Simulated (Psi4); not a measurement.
**WOF4 (SMILES O=[W](F)(F)(F)F): B3LYP/def2-SVP (core potential)**

What is the vertical singlet–triplet gap of WOF4 at B3LYP/def2-SVP (core potential)? 

The calculation is run with Psi4 1.11.

1 further run of the same task is left out (it didn't finish).

## Step 1: The system as given

WOF4: 6 atoms, total charge 0, spin state singlet. As SMILES, `O=[W](F)(F)(F)F`. Geometry: relaxed at PBE0-D4/def2-TZVP.

Bond lengths: O1–W2 1.671 Å, W2–F3 1.848 Å, W2–F4 1.848 Å, W2–F5 1.848 Å, W2–F6 1.848 Å. Angles: O1–W2–F3 105.1°, O1–W2–F4 105.1°, O1–W2–F5 105.1°, O1–W2–F6 105.1°, F3–W2–F4 86.1°, F3–W2–F5 149.8°, F3–W2–F6 86.1°, F4–W2–F5 86.1°, F4–W2–F6 149.8°, F5–W2–F6 86.1°.

## Step 2: Energy and gradient at B3LYP/def2-SVP (core potential)

Input file job.inp:

```
memory 1.6 GB

molecule system {
  0 1
  O
  W 1 1.670523
  F 2 1.847651 1 105.12326
  F 2 1.847655 1 105.11785 3 -90.0008
  F 2 1.84766 1 105.12317 4 -89.99942
  F 2 1.847657 1 105.11781 4 -179.99992
  symmetry c1
  no_reorient
  no_com
}

set globals {
  basis def2-SVP
  puream true
  e_convergence 1e-09
  d_convergence 1e-08
  scf_type pk
  dft_radial_points 99
  dft_spherical_points 590
}

result, w = gradient("b3lyp", return_wfn=True)
```

Run with:

```bash
$ psi4 job.inp job.out -n 1
```

job.out:

```text
[...]
    !!!  WARNING: ECP capability is in beta. Please check occupations closely.  !!!
[...]
  Running in c1 symmetry.
[...]
  Nuclear repulsion =  326.344070244008321
[...]
  Multiplicity = 1
[...]
  Nalpha       = 29
  Nbeta        = 29
[...]
    Number of basis functions: 102
[...]
   @RKS iter   1:  -540.72237358061716   -6.63557e-01   1.44947e-02 ADIIS/DIIS
[...]
   @RKS iter  13:  -541.59278321959448   -3.03544e-11   7.93025e-09 DIIS
[...]
    Orbital Energies [Eh]
    ---------------------
    Doubly Occupied:
       1A    -24.730542     2A    -24.730455     3A    -24.730369
       4A    -24.730364     5A    -19.226262     6A     -3.171138
       7A     -1.824753     8A     -1.820024     9A     -1.820024
      10A     -1.205371    11A     -1.199124    12A     -1.170560
      13A     -1.170553    14A     -0.982673    15A     -0.568873
      16A     -0.550356    17A     -0.549943    18A     -0.538307
      19A     -0.538304    20A     -0.504315    21A     -0.472257
      22A     -0.472254    23A     -0.463474    24A     -0.463472
      25A     -0.459012    26A     -0.443121    27A     -0.433699
      28A     -0.416231    29A     -0.416228
[...]
  @RKS Final Energy:  -541.59278321959448
   => Energetics <=
    Nuclear Repulsion Energy =            326.3440702440083214
    One-Electron Energy =               -1422.6292396219059810
    Two-Electron Energy =                 601.6924477419413506
    DFT Exchange-Correlation Energy =     -47.0000615836382423
    Empirical Dispersion Energy =           0.0000000000000000
    VV10 Nonlocal Energy =                  0.0000000000000000
    Total Energy =                       -541.5927832195944802
[...]
 Multipole Moments:
 ------------------------------------------------------------------------------------
     Multipole            Electronic (a.u.)      Nuclear  (a.u.)        Total (a.u.)
 ------------------------------------------------------------------------------------
 L = 1.  Multiply by 2.5417464519 to convert [e a0] to [Debye]
 Dipole X            :         -0.0000961            0.0000862           -0.0000098
 Dipole Y            :         -0.0001355            0.0001129           -0.0000226
 Dipole Z            :         -3.4393084            3.5985172            0.1592088
 Magnitude           :                                                    0.1592088
[...]
  -Total Gradient:
     Atom            X                  Y                   Z
    ------   -----------------  -----------------  -----------------
       1        0.000000070382     0.000000168363     0.016944818546
       2       -0.000001482224    -0.000005569368    -0.004611470094
       3       -0.000063877469     0.011500418560    -0.003027202675
       4        0.011499339636     0.000067173885    -0.003028325403
       5        0.000064221051    -0.011494912573    -0.003025879559
       6       -0.011498256775    -0.000067279063    -0.003027985480
[...]
```

Wall time 17 s (1 thread of Intel Xeon 6975P-C (Granite Rapids), shared host); peak memory 0.68 GiB.

## Step 3: The triplet: a single-point energy at UB3LYP/def2-SVP (core potential)

Input file calc.in:

```
memory 1600 MB

molecule m {
  0 3
  O     -3.07787253    -0.46663007    -0.89040116
  W     -0.07704413    -0.01167851    -0.02227987
  F     -0.23383471     2.20591510     2.67005073
  F      1.01041766     2.72199930    -1.90255737
  F      1.81158595    -1.96673246    -2.21360629
  F      0.56672886    -2.48289226     2.35883174
  units au
  symmetry c1
  no_reorient
  no_com
}

set {
  reference uks
  puream true
  e_convergence 1e-09
  d_convergence 1e-08
  scf_type pk
  dft_radial_points 99
  dft_spherical_points 590
  maxiter 100
}

energy_value, wavefunction = energy('b3lyp/def2-SVP', return_wfn=True)
oeprop(wavefunction, 'MAYER_INDICES', 'WIBERG_LOWDIN_INDICES', 'DIPOLE', title='B3LYP')
print_variables()
```

Run with:

```bash
$ psi4 -n 1 calc.in calc.out
```

calc.out:

```text
[...]
    !!!  WARNING: ECP capability is in beta. Please check occupations closely.  !!!
[...]
  Running in c1 symmetry.
[...]
  Nuclear repulsion =  326.344038974300247
[...]
  Multiplicity = 3
[...]
  Nalpha       = 30
  Nbeta        = 28
[...]
    Number of basis functions: 102
[...]
   @UKS iter   1:  -540.99347502256171   -4.97266e-01   1.00639e-02 ADIIS/DIIS
[...]
   @UKS iter  40:  -541.39956028717245   -1.09139e-11   6.80646e-09 DIIS
[...]
   @S^2 Observed:                2.006822173E+00
[...]
    Orbital Energies [Eh]
    ---------------------
    Alpha Occupied:
       1A    -24.712197     2A    -24.712099     3A    -24.712035
       4A    -24.711995     5A    -19.304212     6A     -3.117657
       7A     -1.796694     8A     -1.771708     9A     -1.769996
      10A     -1.187972    11A     -1.180772    12A     -1.153408
      13A     -1.153303    14A     -1.065980    15A     -0.573854
      16A     -0.544801    17A     -0.543506    18A     -0.542245
      19A     -0.535892    20A     -0.514959    21A     -0.478959
      22A     -0.464964    23A     -0.463734    24A     -0.453578
      25A     -0.450302    26A     -0.448138    27A     -0.447356
      28A     -0.443155    29A     -0.421920    30A     -0.212032
    Alpha Virtual:
[...]
  @UKS Final Energy:  -541.39956028717245
   => Energetics <=
    Nuclear Repulsion Energy =            326.3440389743002470
    One-Electron Energy =               -1423.2025380476020473
    Two-Electron Energy =                 602.5278371784260116
    DFT Exchange-Correlation Energy =     -47.0688983922965747
    Empirical Dispersion Energy =           0.0000000000000000
    VV10 Nonlocal Energy =                  0.0000000000000000
    Total Energy =                       -541.3995602871723349
[...]
 Multipole Moments:
 ------------------------------------------------------------------------------------
     Multipole            Electronic (a.u.)      Nuclear  (a.u.)        Total (a.u.)
 ------------------------------------------------------------------------------------
 L = 1.  Multiply by 2.5417464519 to convert [e a0] to [Debye]
 Dipole X            :         -3.1467927            2.6924818           -0.4543109
 Dipole Y            :         -0.4769356            0.4080674           -0.0688682
 Dipole Z            :         -0.9107639            0.7793418           -0.1314221
 Magnitude           :                                                    0.4779257
[...]
```

Wall time 45 s (1 thread of Intel Xeon 6975P-C (Granite Rapids), shared host); peak memory 0.68 GiB.

## Step 4: What came out

At B3LYP/def2-SVP (core potential):

```
                                        quantity          value
                           singlet: total energy  -541.59278 Eh
                          singlet: dipole moment         0.40 D
                            singlet: HOMO energy      -11.33 eV
                            singlet: LUMO energy       -4.31 eV
                          singlet: HOMO–LUMO gap        7.01 eV
               singlet: largest force on an atom     0.871 eV/Å
                           triplet: total energy  -541.39956 Eh
                          triplet: dipole moment         1.21 D
     triplet: HOMO energy (highest over α and β)       -5.77 eV
                                   triplet: ⟨S²⟩          2.007
vertical energy of the triplet above the singlet       5.258 eV
```

In words: At this shape the triplet lies 5.26 eV (121 kcal/mol) above the singlet. The largest force (singlet) is 0.87 eV/Å: the shape isn't a stationary point for this species at this level.
